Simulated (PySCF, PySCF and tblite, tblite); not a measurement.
# C₄H₁₁GaO: a scan of pyramidal angle, part 2 of 4

PySCF and tblite. Atoms count from 0. Earlier steps stand in the parts before.

## 9. Shieldings, coordinate held at -8.9: PBE0/pcSseg-1

Job settings and geometry (Å):

```
{"job": {"kind": "nmr", "xc": "PBE0", "basis": "pcSseg-1", "every": 1, "pop": false}, "charge": 0, "multiplicity": 1}
C      2.129368    -0.499696    -0.393880
O      0.806315    -0.207045    -0.001779
C     -0.205694    -0.733232    -0.853868
C     -1.540791    -0.521672    -0.150089
C     -1.663610     0.932042     0.332664
Ga     0.073284     1.236775     1.348905
H      2.299548    -1.581631    -0.395445
H      2.782198    -0.025131     0.338607
H      2.341921    -0.097023    -1.389471
H     -0.181465    -0.209846    -1.819091
H     -0.016806    -1.801414    -1.025028
H     -1.574117    -1.188686     0.717329
H     -2.349811    -0.802515    -0.831347
H     -1.753741     1.594467    -0.539591
H     -2.598973     1.034213     0.893223
H      1.069594     2.405584     1.042979
H      0.389597     0.505001     2.694622
```

Log:

```text
coarse grid: 60512 points
cycle   1  E = -2158.2340811821  dE = -5.313e-02  |g| = 1.037e+00  |ddm| = 3.556e+00
cycle   2  E = -2158.1504453062  dE =  8.364e-02  |g| = 1.251e+00  |ddm| = 1.173e+00
cycle   3  E = -2158.3383528956  dE = -1.879e-01  |g| = 1.313e-01  |ddm| = 7.672e-01
cycle   4  E = -2158.3409739678  dE = -2.621e-03  |g| = 6.398e-02  |ddm| = 1.115e-01
cycle   5  E = -2158.3415418482  dE = -5.679e-04  |g| = 7.341e-03  |ddm| = 4.169e-02
cycle   6  E = -2158.3415519437  dE = -1.010e-05  |g| = 2.154e-03  |ddm| = 8.263e-03
cycle   7  E = -2158.3415529897  dE = -1.046e-06  |g| = 6.191e-04  |ddm| = 2.228e-03
final grid: 128424 points
cycle   8  E = -2158.3415777038  dE = -2.024e-09  |g| = 7.681e-04  |ddm| = 1.909e-03
cycle   9  E = -2158.3415775869  dE =  1.169e-07  |g| = 1.045e-03  |ddm| = 1.457e-03
cycle  10  E = -2158.3415778422  dE = -2.553e-07  |g| = 4.848e-05  |ddm| = 8.496e-04
cycle  11  E = -2158.3415778426  dE = -4.338e-10  |g| = 1.651e-05  |ddm| = 4.915e-05
converged SCF energy = -2158.3415778426

GIAO shielding tensors (ppm)
atom      isotropic    diamagn.    paramagn.     s11        s22        s33       span
  0 C      125.676     243.060    -117.384     93.537     98.234    185.257     91.720
  1 O      322.199     403.017     -80.818    268.313    336.433    361.853     93.540
  2 C      108.061     247.210    -139.150     70.757     97.653    155.771     85.014
  3 C      154.013     249.007     -94.994    135.682    160.656    165.700     30.018
  4 C      173.250     251.082     -77.832    164.085    165.162    190.504     26.419
  5 Ga    1394.742    2637.870   -1243.128   1352.442   1384.759   1447.025     94.583
  6 H       28.178      28.649      -0.471     24.140     25.257     35.138     10.997
  7 H       27.595      28.851      -1.256     22.408     25.879     34.497     12.088
  8 H       28.291      28.788      -0.497     24.415     25.273     35.184     10.769
  9 H       28.289      31.654      -3.365     23.884     26.863     34.121     10.238
 10 H       28.070      31.155      -3.085     23.698     27.487     33.024      9.326
 11 H       29.491      31.508      -2.018     25.743     27.237     35.492      9.749
 12 H       29.528      29.877      -0.349     24.075     27.279     37.230     13.155
 13 H       30.837      31.178      -0.341     26.826     27.877     37.809     10.983
 14 H       30.574      29.816       0.758     25.927     27.338     38.458     12.531
 15 H       26.663      29.236      -2.574     20.201     22.900     36.888     16.687
 16 H       26.736      29.374      -2.638     20.290     22.865     37.054     16.765
```

Wall time 19 s (1 thread of Intel Xeon 6975P-C, shared host); peak memory 0.89 GiB.

In short: HOMO -7.11 eV, LUMO 0.52 eV; dipole 3.97 D.

## 10. Shieldings, coordinate held at 12.1: PBE0/pcSseg-1

Job settings and geometry (Å):

```
{"job": {"kind": "nmr", "xc": "PBE0", "basis": "pcSseg-1", "every": 1, "pop": false}, "charge": 0, "multiplicity": 1}
C      2.117897    -0.487037    -0.385702
O      0.812128     0.020530    -0.215075
C     -0.214809    -0.680775    -0.916120
C     -1.520722    -0.509893    -0.144110
C     -1.669849     0.939760     0.344425
Ga     0.072319     1.210326     1.355652
H      2.175103    -1.539779    -0.092417
H      2.764008     0.105561     0.262629
H      2.442939    -0.377740    -1.426007
H     -0.299674    -0.260597    -1.927358
H      0.049319    -1.742092    -0.995412
H     -1.491129    -1.173349     0.727710
H     -2.352419    -0.823361    -0.782138
H     -1.773178     1.607374    -0.521142
H     -2.603689     1.021768     0.909817
H      1.066348     2.402580     1.191939
H      0.393896     0.314081     2.601727
```

Log:

```text
coarse grid: 60512 points
cycle   1  E = -2158.2317545769  dE = -5.175e-02  |g| = 1.037e+00  |ddm| = 3.556e+00
cycle   2  E = -2158.1470767614  dE =  8.468e-02  |g| = 1.253e+00  |ddm| = 1.178e+00
cycle   3  E = -2158.3360371484  dE = -1.890e-01  |g| = 1.331e-01  |ddm| = 7.727e-01
cycle   4  E = -2158.3387528231  dE = -2.716e-03  |g| = 6.437e-02  |ddm| = 1.132e-01
cycle   5  E = -2158.3393274158  dE = -5.746e-04  |g| = 7.443e-03  |ddm| = 4.212e-02
cycle   6  E = -2158.3393377974  dE = -1.038e-05  |g| = 2.210e-03  |ddm| = 8.411e-03
cycle   7  E = -2158.3393389015  dE = -1.104e-06  |g| = 6.181e-04  |ddm| = 2.258e-03
final grid: 128424 points
cycle   8  E = -2158.3393165905  dE = -4.347e-08  |g| = 7.781e-04  |ddm| = 2.421e-03
cycle   9  E = -2158.3393164736  dE =  1.169e-07  |g| = 1.065e-03  |ddm| = 1.475e-03
cycle  10  E = -2158.3393167286  dE = -2.550e-07  |g| = 5.446e-05  |ddm| = 8.485e-04
cycle  11  E = -2158.3393167292  dE = -5.480e-10  |g| = 2.004e-05  |ddm| = 5.715e-05
converged SCF energy = -2158.3393167292

GIAO shielding tensors (ppm)
atom      isotropic    diamagn.    paramagn.     s11        s22        s33       span
  0 C      124.963     243.195    -118.232     90.427     99.530    184.931     94.504
  1 O      327.092     402.692     -75.600    269.587    344.496    367.193     97.606
  2 C      108.457     246.330    -137.873     69.745     96.205    159.423     89.678
  3 C      154.176     249.800     -95.624    134.248    160.257    168.023     33.775
  4 C      173.781     251.201     -77.420    164.718    167.382    189.243     24.525
  5 Ga    1392.555    2638.023   -1245.467   1344.996   1393.716   1438.954     93.958
  6 H       28.361      29.138      -0.777     24.486     25.517     35.079     10.594
  7 H       27.630      28.899      -1.269     22.412     25.952     34.527     12.115
  8 H       28.104      28.411      -0.307     24.097     24.914     35.300     11.203
  9 H       27.906      31.077      -3.170     23.120     26.455     34.144     11.024
 10 H       28.241      31.350      -3.109     23.747     28.112     32.865      9.119
 11 H       29.387      31.752      -2.366     25.836     27.131     35.192      9.356
 12 H       29.569      30.049      -0.480     24.123     27.259     37.326     13.204
 13 H       30.893      31.222      -0.329     26.932     27.817     37.930     10.997
 14 H       30.639      29.908       0.731     25.965     27.301     38.651     12.686
 15 H       26.671      29.259      -2.587     20.094     22.780     37.141     17.047
 16 H       26.763      29.482      -2.719     20.494     22.951     36.845     16.352
```

Wall time 18 s (1 thread of Intel Xeon 6975P-C, shared host); peak memory 0.89 GiB.

In short: HOMO -7.11 eV, LUMO 0.51 eV; dipole 3.90 D.

## 11. Shieldings, coordinate held at 4.1: PBE0/pcSseg-1

Job settings and geometry (Å):

```
{"job": {"kind": "nmr", "xc": "PBE0", "basis": "pcSseg-1", "every": 1, "pop": false}, "charge": 0, "multiplicity": 1}
C      2.126675    -0.491409    -0.401783
O      0.810571    -0.062223    -0.129807
C     -0.210516    -0.702488    -0.891124
C     -1.529479    -0.514798    -0.147395
C     -1.669296     0.936258     0.340258
Ga     0.067175     1.219891     1.359562
H      2.232786    -1.565951    -0.221095
H      2.776596     0.058734     0.278889
H      2.404443    -0.266723    -1.437153
H     -0.252904    -0.245285    -1.888834
H      0.025393    -1.768915    -1.000547
H     -1.525629    -1.180361     0.722753
H     -2.351930    -0.814584    -0.804021
H     -1.767261     1.603122    -0.526998
H     -2.604646     1.024715     0.902821
H      1.062131     2.406113     1.147648
H      0.379657     0.386980     2.648693
```

Log:

```text
coarse grid: 60512 points
cycle   1  E = -2158.2327383967  dE = -5.164e-02  |g| = 1.037e+00  |ddm| = 3.556e+00
cycle   2  E = -2158.1487808827  dE =  8.396e-02  |g| = 1.252e+00  |ddm| = 1.175e+00
cycle   3  E = -2158.3370105077  dE = -1.882e-01  |g| = 1.316e-01  |ddm| = 7.689e-01
cycle   4  E = -2158.3396569325  dE = -2.646e-03  |g| = 6.396e-02  |ddm| = 1.121e-01
cycle   5  E = -2158.3402236927  dE = -5.668e-04  |g| = 7.358e-03  |ddm| = 4.175e-02
cycle   6  E = -2158.3402338270  dE = -1.013e-05  |g| = 2.169e-03  |ddm| = 8.314e-03
cycle   7  E = -2158.3402348885  dE = -1.062e-06  |g| = 6.172e-04  |ddm| = 2.232e-03
final grid: 128424 points
cycle   8  E = -2158.3402363462  dE = -1.950e-08  |g| = 7.696e-04  |ddm| = 2.057e-03
cycle   9  E = -2158.3402362311  dE =  1.151e-07  |g| = 1.049e-03  |ddm| = 1.466e-03
cycle  10  E = -2158.3402364834  dE = -2.523e-07  |g| = 4.950e-05  |ddm| = 8.465e-04
cycle  11  E = -2158.3402364839  dE = -4.516e-10  |g| = 1.764e-05  |ddm| = 5.182e-05
converged SCF energy = -2158.3402364839

GIAO shielding tensors (ppm)
atom      isotropic    diamagn.    paramagn.     s11        s22        s33       span
  0 C      125.439     242.996    -117.557     91.864     99.219    185.234     93.370
  1 O      325.676     403.259     -77.583    268.107    342.373    366.548     98.441
  2 C      108.420     246.670    -138.251     70.216     97.042    158.000     87.784
  3 C      154.103     249.463     -95.360    134.817    160.408    167.083     32.266
  4 C      173.585     251.140     -77.555    164.715    166.420    189.620     24.906
  5 Ga    1394.159    2637.912   -1243.753   1350.382   1390.658   1441.438     91.056
  6 H       28.288      28.920      -0.632     24.347     25.399     35.118     10.771
  7 H       27.609      28.878      -1.269     22.385     25.940     34.501     12.116
  8 H       28.169      28.518      -0.348     24.230     25.012     35.267     11.037
  9 H       28.043      31.305      -3.262     23.419     26.560     34.149     10.730
 10 H       28.179      31.287      -3.107     23.749     27.863     32.927      9.178
 11 H       29.427      31.655      -2.228     25.763     27.194     35.323      9.560
 12 H       29.542      29.970      -0.428     24.096     27.262     37.268     13.172
 13 H       30.873      31.200      -0.327     26.874     27.847     37.898     11.023
 14 H       30.610      29.862       0.748     25.950     27.311     38.570     12.620
 15 H       26.673      29.236      -2.563     20.133     22.836     37.052     16.919
 16 H       26.758      29.424      -2.666     20.404     22.899     36.971     16.567
```

Wall time 19 s (1 thread of Intel Xeon 6975P-C, shared host); peak memory 0.89 GiB.

In short: HOMO -7.10 eV, LUMO 0.53 eV; dipole 3.97 D.

## 12. Shieldings, coordinate held at -4.6: PBE0/pcSseg-1

Job settings and geometry (Å):

```
{"job": {"kind": "nmr", "xc": "PBE0", "basis": "pcSseg-1", "every": 1, "pop": false}, "charge": 0, "multiplicity": 1}
C      2.129567    -0.498988    -0.400272
O      0.808340    -0.156746    -0.043455
C     -0.207819    -0.723273    -0.865182
C     -1.537488    -0.518779    -0.147047
C     -1.665508     0.934726     0.336267
Ga     0.070740     1.232964     1.352979
H      2.277089    -1.582831    -0.341314
H      2.781997    -0.000395     0.316492
H      2.365368    -0.153330    -1.412376
H     -0.207540    -0.223103    -1.843224
H     -0.003612    -1.792289    -1.014196
H     -1.558272    -1.184343     0.722423
H     -2.351600    -0.806671    -0.819482
H     -1.762136     1.597641    -0.534565
H     -2.599737     1.032863     0.899206
H      1.062615     2.412315     1.082398
H      0.387561     0.465637     2.678187
```

Log:

```text
coarse grid: 60512 points
cycle   1  E = -2158.2336338881  dE = -5.291e-02  |g| = 1.037e+00  |ddm| = 3.556e+00
cycle   2  E = -2158.1500697108  dE =  8.356e-02  |g| = 1.251e+00  |ddm| = 1.173e+00
cycle   3  E = -2158.3379079509  dE = -1.878e-01  |g| = 1.311e-01  |ddm| = 7.669e-01
cycle   4  E = -2158.3405236733  dE = -2.616e-03  |g| = 6.390e-02  |ddm| = 1.115e-01
cycle   5  E = -2158.3410896849  dE = -5.660e-04  |g| = 7.325e-03  |ddm| = 4.164e-02
cycle   6  E = -2158.3410997383  dE = -1.005e-05  |g| = 2.146e-03  |ddm| = 8.258e-03
cycle   7  E = -2158.3411007760  dE = -1.038e-06  |g| = 6.182e-04  |ddm| = 2.219e-03
final grid: 128424 points
cycle   8  E = -2158.3411264832  dE =  1.197e-09  |g| = 7.649e-04  |ddm| = 1.867e-03
cycle   9  E = -2158.3411263681  dE =  1.152e-07  |g| = 1.039e-03  |ddm| = 1.457e-03
cycle  10  E = -2158.3411266207  dE = -2.527e-07  |g| = 4.638e-05  |ddm| = 8.474e-04
cycle  11  E = -2158.3411266211  dE = -4.111e-10  |g| = 1.590e-05  |ddm| = 4.793e-05
converged SCF energy = -2158.3411266211

GIAO shielding tensors (ppm)
atom      isotropic    diamagn.    paramagn.     s11        s22        s33       span
  0 C      125.620     242.978    -117.359     93.029     98.554    185.277     92.248
  1 O      323.516     403.258     -79.742    267.983    338.595    363.971     95.989
  2 C      108.136     247.024    -138.888     70.518     97.435    156.457     85.939
  3 C      153.992     249.138     -95.146    135.399    160.501    166.076     30.677
  4 C      173.399     251.082     -77.683    164.585    165.463    190.149     25.563
  5 Ga    1394.540    2637.860   -1243.320   1352.203   1386.315   1445.102     92.900
  6 H       28.205      28.719      -0.514     24.199     25.290     35.126     10.927
  7 H       27.598      28.857      -1.259     22.395     25.904     34.494     12.099
  8 H       28.239      28.670      -0.432     24.349     25.161     35.206     10.857
  9 H       28.195      31.530      -3.334     23.722     26.737     34.127     10.405
 10 H       28.099      31.194      -3.095     23.717     27.599     32.981      9.264
 11 H       29.462      31.549      -2.087     25.734     27.220     35.433      9.699
 12 H       29.527      29.902      -0.375     24.081     27.269     37.232     13.151
 13 H       30.853      31.183      -0.329     26.833     27.872     37.855     11.021
 14 H       30.591      29.829       0.762     25.946     27.329     38.499     12.553
 15 H       26.671      29.226      -2.555     20.182     22.866     36.964     16.782
 16 H       26.757      29.404      -2.647     20.322     22.894     37.056     16.734
```

Run time: 20 s. Hardware: 1 thread of Intel Xeon 6975P-C, shared host; peak memory 0.89 GiB.

In short: HOMO -7.11 eV, LUMO 0.53 eV; dipole 3.99 D.

## 13. Shieldings, coordinate held at -12.6: PBE0/pcSseg-1

Job settings and geometry (Å):

```
{"job": {"kind": "nmr", "xc": "PBE0", "basis": "pcSseg-1", "every": 1, "pop": false}, "charge": 0, "multiplicity": 1}
C      2.129642    -0.501810    -0.389823
O      0.806645    -0.251938     0.033349
C     -0.204113    -0.739580    -0.843301
C     -1.543358    -0.524678    -0.149196
C     -1.662788     0.929921     0.331432
Ga     0.074784     1.236092     1.344183
H      2.323415    -1.579472    -0.425354
H      2.785956    -0.034178     0.344033
H      2.316358    -0.066111    -1.376735
H     -0.164820    -0.189622    -1.793247
H     -0.027744    -1.805615    -1.041453
H     -1.586908    -1.192724     0.716707
H     -2.348144    -0.802183    -0.836736
H     -1.751512     1.590836    -0.542142
H     -2.598051     1.037215     0.890929
H      1.074828     2.395085     1.012246
H      0.388227     0.529329     2.701778
```

Log:

```text
coarse grid: 60512 points
cycle   1  E = -2158.2344132140  dE = -5.465e-02  |g| = 1.037e+00  |ddm| = 3.556e+00
cycle   2  E = -2158.1508357091  dE =  8.358e-02  |g| = 1.252e+00  |ddm| = 1.173e+00
cycle   3  E = -2158.3386700790  dE = -1.878e-01  |g| = 1.317e-01  |ddm| = 7.667e-01
cycle   4  E = -2158.3412992217  dE = -2.629e-03  |g| = 6.419e-02  |ddm| = 1.115e-01
cycle   5  E = -2158.3418716982  dE = -5.725e-04  |g| = 7.355e-03  |ddm| = 4.181e-02
cycle   6  E = -2158.3418818639  dE = -1.017e-05  |g| = 2.149e-03  |ddm| = 8.265e-03
cycle   7  E = -2158.3418829035  dE = -1.040e-06  |g| = 6.212e-04  |ddm| = 2.227e-03
final grid: 128424 points
cycle   8  E = -2158.3419049953  dE =  7.967e-10  |g| = 7.738e-04  |ddm| = 1.885e-03
cycle   9  E = -2158.3419048765  dE =  1.188e-07  |g| = 1.054e-03  |ddm| = 1.463e-03
cycle  10  E = -2158.3419051353  dE = -2.588e-07  |g| = 5.049e-05  |ddm| = 8.536e-04
cycle  11  E = -2158.3419051357  dE = -4.670e-10  |g| = 1.661e-05  |ddm| = 4.978e-05
converged SCF energy = -2158.3419051357

GIAO shielding tensors (ppm)
atom      isotropic    diamagn.    paramagn.     s11        s22        s33       span
  0 C      125.584     243.102    -117.518     93.773     97.802    185.178     91.405
  1 O      321.022     402.650     -81.629    268.778    334.191    360.097     91.319
  2 C      107.729     247.366    -139.637     70.577     97.709    154.901     84.324
  3 C      154.024     248.900     -94.875    135.942    160.782    165.349     29.407
  4 C      173.248     251.088     -77.840    163.652    165.163    190.930     27.278
  5 Ga    1393.318    2637.877   -1244.558   1349.404   1382.854   1447.696     98.292
  6 H       28.135      28.563      -0.428     24.063     25.213     35.130     11.067
  7 H       27.593      28.833      -1.240     22.435     25.851     34.493     12.058
  8 H       28.338      28.864      -0.526     24.495     25.362     35.156     10.661
  9 H       28.360      31.759      -3.399     23.996     26.995     34.087     10.091
 10 H       28.021      31.087      -3.066     23.639     27.395     33.029      9.390
 11 H       29.513      31.459      -1.946     25.774     27.235     35.531      9.757
 12 H       29.534      29.859      -0.326     24.070     27.286     37.244     13.174
 13 H       30.831      31.186      -0.355     26.843     27.866     37.784     10.941
 14 H       30.574      29.819       0.755     25.935     27.335     38.452     12.517
 15 H       26.667      29.257      -2.590     20.220     22.935     36.845     16.625
 16 H       26.744      29.386      -2.642     20.268     22.867     37.097     16.828
```

Wall time 20 s (1 thread of Intel Xeon 6975P-C, shared host); peak memory 0.89 GiB.

In short: HOMO -7.12 eV, LUMO 0.51 eV; dipole 3.95 D.

(Continued in part 3 of 4.)
